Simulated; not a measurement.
# CH5FGeOSi: ladder of methods at one geometry

Aim: a ladder of methods at one geometry, for CH5FGeOSi, run from a script. SMILES: F[CH2][GeH]1[O][SiH2]1.

Program: an electronic-structure code through its Python package. The levels of theory stand in the script. These are calculated values, not measurements.

### Step 1. The structure

Bond lengths: F1–C2 1.337 Å, C2–Ge3 1.937 Å, Ge3–O4 1.727 Å, Ge3–Si5 2.315 Å, O4–Si5 1.652 Å, C2–H6 1.122 Å, C2–H7 1.133 Å, Ge3–H8 1.550 Å, Si5–H9 1.433 Å, Si5–H10 1.455 Å. Angles (14 of 19 angles, heavy atoms first): F1–C2–Ge3 107.3°, C2–Ge3–O4 111.1°, C2–Ge3–Si5 116.1°, O4–Ge3–Si5 45.4°, Ge3–O4–Si5 86.4°, Ge3–Si5–O4 48.1°, F1–C2–H6 111.6°, F1–C2–H7 109.9°, Ge3–C2–H6 109.9°, Ge3–C2–H7 109.8°, C2–Ge3–H8 119.7°, O4–Ge3–H8 110.7°, Si5–Ge3–H8 124.2°, Ge3–Si5–H9 114.7°.

The script holds or builds the structure itself.

### Step 2. The code

methods_ch5fgeosi.py

```python
"""CH5FGeOSi at several levels of theory."""

from pathlib import Path
import argparse

import dft as az
import numpy as np

parser = argparse.ArgumentParser(description="CH5FGeOSi at several levels of theory.")
parser.add_argument("--basis-set", required=True, help="Gaussian basis set")
args = parser.parse_args()

geometry_ang = [
    ("F", (-1.5151, 1.1751, 1.5813)),
    ("C", (-0.2532, 1.2148, 1.1427)),
    ("Ge", (0.2051, -0.5692, 0.5426)),
    ("O", (-0.8348, -1.081, -0.7378)),
    ("Si", (0.4555, -0.8436, -1.7425)),
    ("H", (-0.1329, 1.9442, 0.2985)),
    ("H", (0.4381, 1.5266, 1.984)),
    ("H", (0.3935, -1.7035, 1.5823)),
    ("H", (1.0273, -2.0966, -2.1369)),
    ("H", (0.2995, 0.3821, -2.5113)),
]
system = az.Crystal.molecule()
for symbol, xyz in geometry_ang:
    system = system.atom(symbol, xyz)

base = system.calculation().basis(gaussian=args.basis_set)

print("functional    E (Ha)        dipole (D)   HOMO (eV)  LUMO (eV)")
for name in ["revpbe", "r2scan0", "pbe", "pbe0", "lc_wpbe", "lda"]:
    report = base.functional(name).forces().orbitals().run(threads=1, runs_dir="runs").report
    lines = Path(report["orbitals_path"]).read_text().splitlines()
    field_of = lambda key: [line.split("=")[1].strip() for line in lines if line.startswith(key)]
    orbitals = [(27.211386 * float(e), s, float(n)) for e, s, n in zip(field_of("Ene="), field_of("Spin="), field_of("Occup="))]
    homo = max(e for e, _, n in orbitals if n > 0.5)
    lumo = min(e for e, _, n in orbitals if n < 0.5)
    dipole = 4.803205 * np.linalg.norm(report["charge_distribution"]["dipole_moment_e_ang"])
    print(f"{name:10s} {report['free_energy_ev'] / 27.211386246:14.6f} {dipole:9.3f} {homo:11.3f} {lumo:10.3f}")
```

### Step 3. The calls as engine input

The package turns the script's settings into the engine's input (first run):

```yaml
crystal:
  periodic: [false, false, false]
  atoms:
    - { symbol: F, position_ang: [-1.5151, 1.1751, 1.5813] }
    - { symbol: C, position_ang: [-0.2532, 1.2148, 1.1427] }
    - { symbol: Ge, position_ang: [0.2051, -0.5692, 0.5426] }
    - { symbol: O, position_ang: [-0.8348, -1.081, -0.7378] }
    - { symbol: Si, position_ang: [0.4555, -0.8436, -1.7425] }
    - { symbol: H, position_ang: [-0.1329, 1.9442, 0.2985] }
    - { symbol: H, position_ang: [0.4381, 1.5266, 1.984] }
    - { symbol: H, position_ang: [0.3935, -1.7035, 1.5823] }
    - { symbol: H, position_ang: [1.0273, -2.0966, -2.1369] }
    - { symbol: H, position_ang: [0.2995, 0.3821, -2.5113] }
basis:
  gaussian:
    orbitals: def2-SVP
hamiltonian:
  xc: revpbe
output:
  orbitals: {}
  forces: true
```

### Step 4. Launch

On the command line:

```sh
$ python methods_ch5fgeosi.py --basis-set def2-SVP
```

Output:

```text
functional    E (Ha)        dipole (D)   HOMO (eV)  LUMO (eV)
revpbe       -2581.822644     2.005      -4.964     -1.487
r2scan0      -2581.929260     2.496      -6.255     -0.739
pbe          -2581.421758     2.037      -5.012     -1.568
pbe0         -2581.510740     2.368      -6.096     -0.805
lc_wpbe      -2581.625982     2.516      -8.527      1.306
lda          -2576.245785     2.158      -5.151     -1.772
```

Wall time 39 s (1 thread of Arm Neoverse V1, shared host); peak memory 0.37 GiB.

### Step 5. Inputs of later runs

The engine's inputs for some of the other runs:

Run 2, against run 1:

```diff
@@ -18 +18 @@
-  xc: revpbe
+  xc: r2scan0
```

Run 4, against run 1:

```diff
@@ -18 +18 @@
-  xc: revpbe
+  xc: pbe0
```

Run 6, against run 1:

```diff
@@ -18 +18 @@
-  xc: revpbe
+  xc: lda
```

### Step 6. The engine's runs

One row for each of the 6 runs:

| run | functional | energy (eV) | SCF cycles | CPU time (s) |
| --- | --- | --- | --- | --- |
| 1 | revpbe | -70254.9732 | 19 | 4.5 |
| 2 | r2scan0 | -70257.8743 | 18 | 13 |
| 3 | pbe | -70244.0645 | 19 | 4.5 |
| 4 | pbe0 | -70246.4858 | 18 | 7 |
| 5 | lc_wpbe | -70249.6217 | 18 | 6.3 |
| 6 | lda | -70103.2191 | 19 | 2.9 |

Totals under unlike functionals or potentials can't be compared directly.

The fields below are those of run 1.

### Step 7. Pictures from the orbitals

The fields below are evaluated on a grid from the run's orbitals.

Frontier orbitals at revPBE/def2-SVP, with the share of their density that lies nearest to each atom:

| orbital | energy (eV) | lies on |
| --- | --- | --- |
| HOMO-1 | -6.56 | O4 38 %; C2 14 %; F1 13 % |
| HOMO | -4.96 | Ge3 29 %; Si5 26 %; O4 22 % |
| LUMO | -1.49 | Si5 31 %; Ge3 23 %; H8, H9, H10 about 11 % each |

ELF in a plane through or near 7 of the atoms.

Ten even steps from '0' (0.00) to '9' (1.00):
```
0000000000000000000000000000
0000000000000000000000000000
0000000000000000000000000000
0000000024300000000000000000
0000001699960000121000000000
0000004999991004999400000000
0000004999991007999600000000
0000013799961006999400000000
0001345325132114864410000000
0004899547334226832530000000
0017999931242442875410000000
0017999962332524463100000000
0004899810121342320000000000
0000133000026889720000000000
0000000000039999950000000000
0000000000049999971000000000
0000000000038999940000000000
0000000000001343100000000000
0000000000000000000000000000
0000000000000000000000000000
```
The map spans 11.4 Å across and 9.9 Å up, centred on the molecule. Atoms in the plane (x, y in Å): C2 (1.7, 0.3), Ge3 (0.1, -0.8), Si5 (-2.0, 0.3), H6 (1.4, 1.4), H8 (0.2, -2.3), H9 (-3.1, -0.5), H10 (-1.8, 1.8).

On the surface of density 0.002 e/bohr³ the electrostatic potential runs from -1.41 V near O4 to 1.38 V near Si5.

### Step 8. Outcome

| quantity | value |
| --- | --- |
| runs compared | 6 |
| HOMO-LUMO gap of the mean field (revPBE/def2-SVP) | 3.48 eV |

The dearest, run 2 (r2scan0), took some 4.5 times as long as run 6 (lda). The geometry is a force-field or estimated start, not a minimum of this method, and the basis set is short of its limit. A lower total doesn't mark the better method: functionals have no common bound, and MP2 and coupled cluster aren't variational. Levels such as HOMO and LUMO are orbital energies: with these approximate functionals they aren't the ionisation energy and electron affinity, and their gap isn't the fundamental gap.
